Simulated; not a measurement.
# ZrSbF6: one candidate structure, part 2 of 2

Aim: relax ZrSbF6 from this start, ZrTiF6 type (Fm-3m, No. 225), and see where it ends.

DFT PBE, scalar-relativistic, plane waves, PAW. The steps go on from the part before.

### Step 4. Relaxing cell and atoms

Contents of input.yaml:

```yaml
crystal:
  lattice:
    - [0.0, 4.4523967637, 4.4523967637]
    - [4.4523967637, 0.0, 4.4523967637]
    - [4.4523967637, 4.4523967637, 0.0]
  atoms:
    - { symbol: Zr, position: [0.0, 0.0, 0.0] }
    - { symbol: Sb, position: [0.5, 0.5, 0.5] }
    - { symbol: F, position: [0.2288932437, 0.2288932437, 0.7711067563] }
    - { symbol: F, position: [0.7711067563, 0.7711067563, 0.2288932437] }
    - { symbol: F, position: [0.7711067563, 0.2288932437, 0.2288932437] }
    - { symbol: F, position: [0.2288932437, 0.7711067563, 0.7711067563] }
    - { symbol: F, position: [0.2288932437, 0.7711067563, 0.2288932437] }
    - { symbol: F, position: [0.7711067563, 0.2288932437, 0.7711067563] }
basis:
  ecutwfc: 420
kpoints:
  mp_grid: { grid: [8, 8, 8] }
hamiltonian:
  xc: pbe
scf:
  occupations: { method: gaussian, width: 0.1 }
output:
  forces: true
  stress: true
  eigenvalues: true
  write_density: true
  write_potential: true
  elf: true
  volumetric_format: npy
relax:
  adjacent_minimum: "off"
  f_tol: 0.01
  max_steps: 80
  cell: { stress_tol: 0.05 }
```

On the command line:

```console
$ dft run input.yaml --threads 1 --pin off --max-ram 2560MiB --backend cpu --events-out ev --progress --plain --runs-dir out
```

Log, cut to the lines that bear on the results:

```text
Warning: RAYON_NUM_THREADS=1 ignored (pool sized by the plan → 1); use --threads N
[...]
Pseudopotentials: kind: paw
Pseudopotential: Zr, paw, valence charge 12, recommended cutoff 420 eV (normal), Zr.paw
Pseudopotential: Sb, paw, valence charge 15, recommended cutoff 420 eV (normal), Sb.paw
Pseudopotential: F, paw, valence charge 7, recommended cutoff 420 eV (normal), F.paw
Functional definition: PBE
[...]
Crystal: 8 atoms, lattice volume = 176.527 Å³
Basis set: ecut = 420 eV, 3479 PW (Γ), exchange–correlation on 90×90×90 points (8 copies of the dense FFT grid, shifted against one another)
Bands: 43, of which v1, the nominal top of the filled ones, is band 35 counted from 1 (34 counted from 0)
Symmetry: 48 space group operations
Space group: Fm-3m (ITA 225), of the structure as read, at distance tolerance 5.6e-5 Å
k-points: 29 of 512
[...]
SCF iter   1: F=—  HF=-15524.338727 eV  |F-HF|=—  |Δ(HF+E_count)|=         —  Δρ=3.41e-3  dr2=6.37e-2  ethr=1.77e-3  ⟨swp⟩=6.7  Hψ=5084  notcnv=0
[...]
WARN: The input density's exchange-correlation potential varies sharply where the density is thin. Do not read a vacuum level from v_tot or v_xc, or from such a field of the output density. On a cell that repeats whose density bears no net charge and no dipole along the vacuum's axis use [...]
--- Band table (eV; the first three rows and the last of 29) ---
[...]
--- Relaxed structure (2 steps of the walk, 2 accepted, 1 SCFs on fresh bases) ---
  F+E_penalty+E_count = -15524.32741746 eV   max|allowed force component| = 3.573e-3 eV/Å   (the final SCF, on the basis selected at the relaxed cell)
  cell:  # Å, volume = 175.8912 Å³
    - [5.732293537007539e-35, 4.4470435853963535, 4.4470435853963535]
    - [4.4470435853963535, -1.2101508578127024e-34, 4.4470435853963535]
    - [4.4470435853963535, 4.4470435853963535, -2.547686016447794e-35]
  atoms:
    - { symbol: Zr, position: [-1.2175489180624112e-20, 6.0877445903120545e-21, 6.087744590312054e-21] }
    - { symbol: Sb, position: [0.5, 0.5, 0.5] }
    - { symbol: F, position: [0.2290852039404408, 0.2290852039404408, 0.7709147960595593] }
    - { symbol: F, position: [0.7709147960595594, 0.7709147960595594, 0.22908520394044063] }
    - { symbol: F, position: [0.7709147960595593, 0.2290852039404408, 0.22908520394044074] }
    - { symbol: F, position: [0.22908520394044063, 0.7709147960595594, 0.7709147960595595] }
    - { symbol: F, position: [0.2290852039404408, 0.7709147960595593, 0.22908520394044074] }
    - { symbol: F, position: [0.7709147960595594, 0.22908520394044063, 0.7709147960595595] }
```

Run time: 41 s. Hardware: 1 thread of Arm Neoverse V2, shared host; peak memory 0.54 GiB.

Step by step:

| step | E - E(step 1) (eV/cell) | largest force component (eV/Å) | pressure (GPa) | volume (Å³) |
| --- | --- | --- | --- | --- |
| 1 | 0.0000 | 0.0020 | -0.15 | 176.53 |
| 2 | -0.0019 | 0.0036 | 0.03 | 175.89 |
| 3 | -0.0005 | 0.0036 | 0.01 | 175.89 |

Step 1 is the start. Step 3 repeats the geometry before it on a plane-wave basis chosen anew for that cell, so its energy need not be comparable with the rows above.

Lengths and angles in the start's conventional setting:

|  | before | after | change |
| --- | --- | --- | --- |
| a (Å) | 8.905 | 8.894 | -0.1 % |
| b (Å) | 8.905 | 8.894 | -0.1 % |
| c (Å) | 8.905 | 8.894 | -0.1 % |
| volume (Å³/atom) | 22.07 | 21.99 | -0.4 % |
| shortest distance (Å) | 2.038 | 2.038 | 0.0 % |
| space group (0.01 Å) | Fm-3m | Fm-3m | same |

The run keeps the 48 symmetry operations of the start, so it could not have lowered the symmetry.

The maps below are laid out on this run's own conventional cell (a, b, c = 8.894, 8.894, 8.894 Å).

Density in a lattice plane of the grid's cell (edges 8.89 and 8.89 Å, at 0.000 of the third edge), which holds Zr and Sb and F.

Ten even steps from ' ' (0.00 e/Å³) to '@' (22.97 e/Å³):
```
....      ....        ..--..        ....      ..
                                                
                                                
==::                                          ::
==::                  ::==::                  ::
                      ::==::                    
                                                
                                                
--..        ....      ......      ....        ..
@@==      ..====..    ......    ..====..      ==
--..        ....      ......      ....        ..
                                                
                                                
                      ::==::                    
==::                  ::==::                  ::
==::                                          ::
                                                
                                                
....      ....        ..--..        ....      ..
....    ..====..      ==@@==      ..====..    ..
```
Columns run along the first of these edges and rows up along the second, over one cell in 24 and 20 even steps from the bottom left corner. Atoms in the plane (fractional): Zr at (0.00, 0.00), Zr at (0.50, 0.50), Sb at (0.00, 0.50), Sb at (0.50, 0.00), F at (0.00, 0.23), F at (0.50, 0.73), F at (0.00, 0.77), F at (0.50, 0.27), F at (0.23, 0.00), F at (0.73, 0.50), F at (0.27, 0.50), F at (0.77, 0.00).

ELF in the same plane.

Ten even steps from '0' (0.00) to '9' (0.81):
```
896289993341014339998269
541047741244444214774014
874001100012221000110047
799400000158985100000499
799400000499799400000499
985100000499799400000158
221000110047874001100012
444214774014541047741244
014339998269896289993341
003249769387078396794230
014339998269896289993341
444214774014541047741244
221000110047874001100012
985100000499799400000158
799400000499799400000499
799400000158985100000499
874001100012221000110047
541047741244444214774014
896289993341014339998269
078396794230003249769387
```
Columns run along the first of these edges and rows up along the second, over one cell in 24 and 20 even steps from the bottom left corner. Atoms in the plane (fractional): Zr at (0.00, 0.00), Zr at (0.50, 0.50), Sb at (0.00, 0.50), Sb at (0.50, 0.00), F at (0.00, 0.23), F at (0.50, 0.73), F at (0.00, 0.77), F at (0.50, 0.27), F at (0.23, 0.00), F at (0.73, 0.50), F at (0.27, 0.50), F at (0.77, 0.00).

Both are smooth fields of the valence electrons: close to the nuclei they are not physical.

Maxima of ELF outside the ion cores: 0.82 in the shell around F, 0.6 Å from F; 0.82 beside F, off the lines to its neighbours, 0.6 Å from F.

### Step 5. Results

The summary covers parts 1 to 2. Changes of volume or cell count from the first structure of part 1.

Formation energies count from the elements, computed with the same settings in runs not shown here.

| quantity | value |
| --- | --- |
| cell (conventional) | a = 8.894 Å, b = 8.894 Å, c = 8.894 Å, α = 90.00°, β = 90.00°, γ = 90.00° |
| space group | Fm-3m (No. 225) |
| volume | 21.99 Å³/atom |
| gap on the mesh | none (metal) |
| formation energy from the elements | -2.803 eV/atom |

**Reading.** The space group stayed Fm-3m, and from the first guess the volume went from 18.15 to 21.99 Å³/atom. With -2.80 eV/atom it lies under the elements, which doesn't yet make it stable against other compounds of them. The runs treat Sb without spin-orbit coupling. The final runs have no spin polarisation, so a magnetic state may lie lower.
